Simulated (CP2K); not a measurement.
# r2SCAN/TZV2P-MOLOPT-SCAN-GTH (core potential) run of AlClF2 (SMILES [F][Al]([F])[Cl]), part 2 of 2

CP2K 2026.2.

### Step 3. The distorted shape

Contents of calc.inp:

```
&GLOBAL
 PROJECT calc
 RUN_TYPE ENERGY
 PRINT_LEVEL MEDIUM
&END GLOBAL
&FORCE_EVAL
 METHOD Quickstep
 &DFT
  BASIS_SET_FILE_NAME BASIS_MOLOPT_UZH
  POTENTIAL_FILE_NAME POTENTIAL_UZH
  &QS
   METHOD GPW
   EPS_DEFAULT 1.0E-10
  &END QS
  &MGRID
   CUTOFF 550
   REL_CUTOFF 50
   NGRIDS 4
  &END MGRID
  &POISSON
   PERIODIC NONE
   POISSON_SOLVER MULTIPOLE
  &END POISSON
  &SCF
   SCF_GUESS ATOMIC
   EPS_SCF 1.0E-06
   MAX_SCF 150
   ADDED_MOS 5
   &DIAGONALIZATION
    ALGORITHM STANDARD
   &END DIAGONALIZATION
   &MIXING
    METHOD PULAY_MIXING
    ALPHA 0.4
    NBUFFER 8
   &END MIXING
  &END SCF
  &XC
   &XC_FUNCTIONAL
    &MGGA_X_R2SCAN
    &END MGGA_X_R2SCAN
    &MGGA_C_R2SCAN
    &END MGGA_C_R2SCAN
   &END XC_FUNCTIONAL
  &END XC
  &PRINT
   &MOMENTS
    PERIODIC F
    REFERENCE COM
    MAX_MOMENT 1
   &END MOMENTS
   &MO ON
    ENERGIES T
    OCCUPATION_NUMBERS T
    NDIGITS 6
    &EACH
     QS_SCF 0
    &END EACH
    ADD_LAST NUMERIC
   &END MO
   &HIRSHFELD OFF
   &END HIRSHFELD
  &END PRINT
 &END DFT
 &SUBSYS
  &CELL
   ABC 9.5 9.6 9.4
   PERIODIC NONE
  &END CELL
  &COORD
   F      1.136386     0.837635     1.314049
   Al     0.069280    -0.050750     0.053570
   F      0.273490    -1.653820    -0.164660
   Cl    -1.339980     0.982810    -1.038560
  &END COORD
  &TOPOLOGY
   &CENTER_COORDINATES
   &END CENTER_COORDINATES
  &END TOPOLOGY
  &KIND F
   BASIS_SET TZV2P-MOLOPT-SCAN-GTH-q7
   POTENTIAL GTH-SCAN-q7
  &END KIND
  &KIND Al
   BASIS_SET TZV2P-MOLOPT-SCAN-GTH-q3
   POTENTIAL GTH-SCAN-q3
  &END KIND
  &KIND Cl
   BASIS_SET TZV2P-MOLOPT-SCAN-GTH-q7
   POTENTIAL GTH-SCAN-q7
  &END KIND
 &END SUBSYS
&END FORCE_EVAL
```

Command:

```sh
$ OMP_NUM_THREADS=1 cp2k.psmp calc.inp > calc.out
```

Log:

```text
CP2K| version string:                                       CP2K version 2026.2
 CP2K| Input file name                                                  calc.inp

 GLOBAL| Basis set file name                                    BASIS_MOLOPT_UZH
 GLOBAL| Potential file name                                       POTENTIAL_UZH
 GLOBAL| Coordinate file name                                      __STD_INPUT__
 GLOBAL| Method name                                                        CP2K
 GLOBAL| Project name                                                       calc
 GLOBAL| Run type                                                         ENERGY
 GLOBAL| FFT library                                                       FFTW3
 GLOBAL| Diagonalization library                                       ScaLAPACK
 GLOBAL| Global print level                                               MEDIUM
 GLOBAL| Total number of message passing processes                             1
 GLOBAL| Number of threads for this process                                    1
 GLOBAL| CPU model name                                                  UNKNOWN

 CELL| Volume [angstrom^3]:                                           857.280000
 CELL| Vector a [angstrom]:       9.500     0.000     0.000   |a| =     9.500000
 CELL| Vector b [angstrom]:       0.000     9.600     0.000   |b| =     9.600000
 CELL| Vector c [angstrom]:       0.000     0.000     9.400   |c| =     9.400000
 CELL| Angle (b,c), alpha [degree]:                                    90.000000
 CELL| Angle (a,c), beta  [degree]:                                    90.000000
 CELL| Angle (a,b), gamma [degree]:                                    90.000000
 CELL| Numerically orthorhombic:                                             YES
 CELL| Periodicity                                                          NONE

 GENERATE|  Preliminary Number of Bonds generated:                             0
 GENERATE|  Achieved consistency in connectivity generation.

 PW_GRID| Information for grid number                                          1
 PW_GRID| Cutoff [a.u.]                                                     34.5
 PW_GRID| spherical cutoff:                                                   NO
 PW_GRID|   Bounds   1              0      49                Points:          50
 PW_GRID|   Bounds   2              0      49                Points:          50
 PW_GRID|   Bounds   3              0      49                Points:          50
 PW_GRID| Volume element (a.u.^3)  0.4628E-01     Volume (a.u.^3)      5785.2123
 PW_GRID| Grid span                                                    HALFSPACE

 DFT| Spin restricted Kohn-Sham (RKS) calculation                            RKS
 DFT| Multiplicity                                                             1
 DFT| Number of spin states                                                    1
 DFT| Charge                                                                   0
 DFT| Self-interaction correction (SIC)                                       NO
 DFT| Cutoffs: density                                              1.000000E-10
 DFT|          gradient                                             1.000000E-10
 DFT|          tau                                                  1.000000E-10
 DFT|          cutoff_smoothing_range                               0.000000E+00
 DFT| XC density smoothing                                                  NONE
 DFT| XC derivatives                                                          PW

 FUNCTIONAL| MGGA_X_R2SCAN:
 FUNCTIONAL| {scale=1.000, spin-unpolarized}
 FUNCTIONAL| MGGA_C_R2SCAN:
 FUNCTIONAL| {scale=1.000, spin-unpolarized}

 QS| Method:                                                                 GPW
 QS| Density plane wave grid type                        NON-SPHERICAL FULLSPACE
 QS| Number of grid levels:                                                    4
 QS| Density cutoff [a.u.]:                                                275.0
 QS| Multi grid cutoff [a.u.]: 1) grid level                               275.0
 QS|                           2) grid level                                91.7
 QS|                           3) grid level                                30.6
 QS|                           4) grid level                                10.2
 QS| Grid level progression factor:                                          3.0
 QS| Relative density cutoff [a.u.]:                                        25.0
 QS| Interaction thresholds: eps_pgf_orb:                                1.0E-05
 QS|                         eps_filter_matrix:                          0.0E+00
 QS|                         eps_core_charge:                            1.0E-12
 QS|                         eps_rho_gspace:                             1.0E-10
 QS|                         eps_rho_rspace:                             1.0E-10
 QS|                         eps_gvg_rspace:                             1.0E-05
 QS|                         eps_ppl:                                    1.0E-02
 QS|                         eps_ppnl:                                   1.0E-07

 ATOMIC KIND INFORMATION

  1. Atomic kind: F                                     Number of atoms:       2

     Orbital Basis Set                                  TZV2P-MOLOPT-SCAN-GTH-q7

[... 131 lines left out ...]
  Step     Update method      Time    Convergence         Total energy    Change
[... 1 line left out ...]
  Decoupling Energy:                                               0.0000856610
[... 1 line left out ...]
  Decoupling Energy:                                               0.0001317104
[... 1 line left out ...]
  Decoupling Energy:                                               0.0002202149
[... 1 line left out ...]
  Decoupling Energy:                                               0.0002585288
[... 1 line left out ...]
  Decoupling Energy:                                               0.0002709916
[... 1 line left out ...]
  Decoupling Energy:                                               0.0002811390
[... 1 line left out ...]
  Decoupling Energy:                                               0.0002911513
[... 1 line left out ...]
  Decoupling Energy:                                               0.0002971705
[... 1 line left out ...]
  Decoupling Energy:                                               0.0003002213
[... 1 line left out ...]
  Decoupling Energy:                                               0.0003018796
[... 1 line left out ...]
  Decoupling Energy:                                               0.0003026814
[... 1 line left out ...]
  Decoupling Energy:                                               0.0003027856
[... 1 line left out ...]
  Decoupling Energy:                                               0.0003028450
[... 1 line left out ...]
  Decoupling Energy:                                               0.0003028140
[... 1 line left out ...]
  Decoupling Energy:                                               0.0003028179
[... 1 line left out ...]
  Decoupling Energy:                                               0.0003028165
[... 1 line left out ...]
  Decoupling Energy:                                               0.0003028139
[... 2 lines left out ...]
  *** SCF run converged in    17 steps ***

  Electronic density on regular grids:        -23.9999999987        0.0000000013
  Core density on regular grids:               23.9999999985       -0.0000000015
  Total charge density on r-space grids:       -0.0000000002
  Total charge density g-space grids:          -0.0000000002

  Overlap energy of the core charge distribution:               0.00000000486758
  Self energy of the core charge distribution:               -169.32442563743422
  Core Hamiltonian energy:                                     45.12714786176523
  Hartree energy:                                              71.61628127970478
  Exchange-correlation energy:                                -13.07937576794961

  Total energy:                                               -65.66037225904624

 MO| EIGENVALUES AND OCCUPATION NUMBERS
 MO|
 MO|  Index      Eigenvalue [a.u.]        Eigenvalue [eV]             Occupation
 MO|      1              -1.145790             -31.178534               2.000000
 MO|      2              -1.083649             -29.487593               2.000000
 MO|      3              -0.813791             -22.144383               2.000000
[... 13 lines of this table left out ...]
 MO|     17               0.150349               4.091197               0.000000
 MO| Sum:                                                              24.000000
 MO| E(Fermi):           -0.331054 a.u.         -9.008425 eV
 MO| Band gap:            0.248428 a.u.          6.760066 eV

 !-----------------------------------------------------------------------------!
                     Mulliken Population Analysis

 #  Atom  Element  Kind  Atomic population                           Net charge
       1     F        1          7.508118                             -0.508118
       2     Al       2          1.788861                              1.211139
       3     F        1          7.409006                             -0.409006
       4     Cl       3          7.294016                             -0.294016
 # Total charge                             24.000000                  0.000000

 !-----------------------------------------------------------------------------!

 ELECTRIC/MAGNETIC MOMENTS
  Reference Point [Bohr]              8.81385331     10.04278639      8.36667901
  Charges
    Electronic=    -24.00000000    Core=    24.00000000    Total=     0.00000000
  Dipoles are based on the traditional operator.
  Dipole moment [Debye]
    X= -0.9307548E+00 Y= -0.1630308E+00 Z= -0.9422131E+00  Total=      1.3344097

 ENERGY| Total FORCE_EVAL ( QS ) energy [hartree]            -65.660372259046241

 MEMORY| Estimated peak process memory [MiB]                                1734

 -------------------------------------------------------------------------------
 ----                             MULTIGRID INFO                            ----
 -------------------------------------------------------------------------------
 count for grid        1:          16661          cutoff [a.u.]          275.00
 count for grid        2:          19934          cutoff [a.u.]           91.67
 count for grid        3:          12748          cutoff [a.u.]           30.56
 count for grid        4:           6066          cutoff [a.u.]           10.19
 total gridlevel count  :          55409

 -------------------------------------------------------------------------------
 -                                                                             -
 -                                T I M I N G                                  -
 -                                                                             -
 -------------------------------------------------------------------------------
 SUBROUTINE                       CALLS  ASD         SELF TIME        TOTAL TIME
                                MAXIMUM       AVERAGE  MAXIMUM  AVERAGE  MAXIMUM
 CP2K                                 1  1.0    0.141    0.141   41.289   41.289
 qs_energies                          1  2.0    0.000    0.000   40.530   40.530
 scf_env_do_scf                       1  3.0    0.000    0.000   39.710   39.710
 scf_env_do_scf_inner_loop           17  4.0    0.001    0.001   39.710   39.710
 qs_ks_update_qs_env                 17  5.0    0.000    0.000   29.699   29.699
 rebuild_ks_matrix                   17  6.0    0.000    0.000   29.698   29.698
 qs_ks_build_kohn_sham_matrix        17  7.0    0.002    0.002   29.698   29.698
 qs_vxc_create                       17  8.0    0.000    0.000   22.524   22.524
 xc_vxc_pw_create                    17  9.0    0.193    0.193   22.524   22.524
 fft_wrap_pw1pw2                    469  9.8    0.007    0.007   22.450   22.450
 fft_wrap_pw1pw2_280                259 11.1    2.549    2.549   21.556   21.556
 xc_rho_set_and_dset_create          17 10.0    0.131    0.131   15.429   15.429
 fft3d_s                            470 11.8   11.813   11.813   11.819   11.819
 xc_functional_eval                  34 11.0    0.000    0.000   11.503   11.503
 libxc_lda_eval                      34 12.0   11.503   11.503   11.503   11.503
 -------------------------------------------------------------------------------

 -------------------------------------------------------------------------------
```

Wall time 42 s (1 thread of Arm Neoverse V2, shared host); peak memory 1.7 GiB.

### Step 4. Outcome

What follows sums up all 2 parts.

At r2SCAN/TZV2P-MOLOPT-SCAN-GTH (core potential):

```
                                                          quantity         value
                                         first shape: total energy  -65.68572 Eh
                                        first shape: dipole moment        0.45 D
                                          first shape: HOMO energy      -8.83 eV
                                          first shape: LUMO energy      -1.63 eV
                                        first shape: HOMO–LUMO gap       7.19 eV
                                     distorted shape: total energy  -65.66037 Eh
                                    distorted shape: dipole moment        1.33 D
                                      distorted shape: HOMO energy      -9.01 eV
                                      distorted shape: LUMO energy      -2.25 eV
                                    distorted shape: HOMO–LUMO gap       6.76 eV
energy change with the F1–Al2 bond stretched from 1.631 to 1.875 Å      0.690 eV
```

In words: With the F1–Al2 bond stretched from 1.631 to 1.875 Å the energy rises by 0.69 eV (66.5 kJ/mol). The first shape isn't relaxed at this level, so the change isn't measured from a minimum.
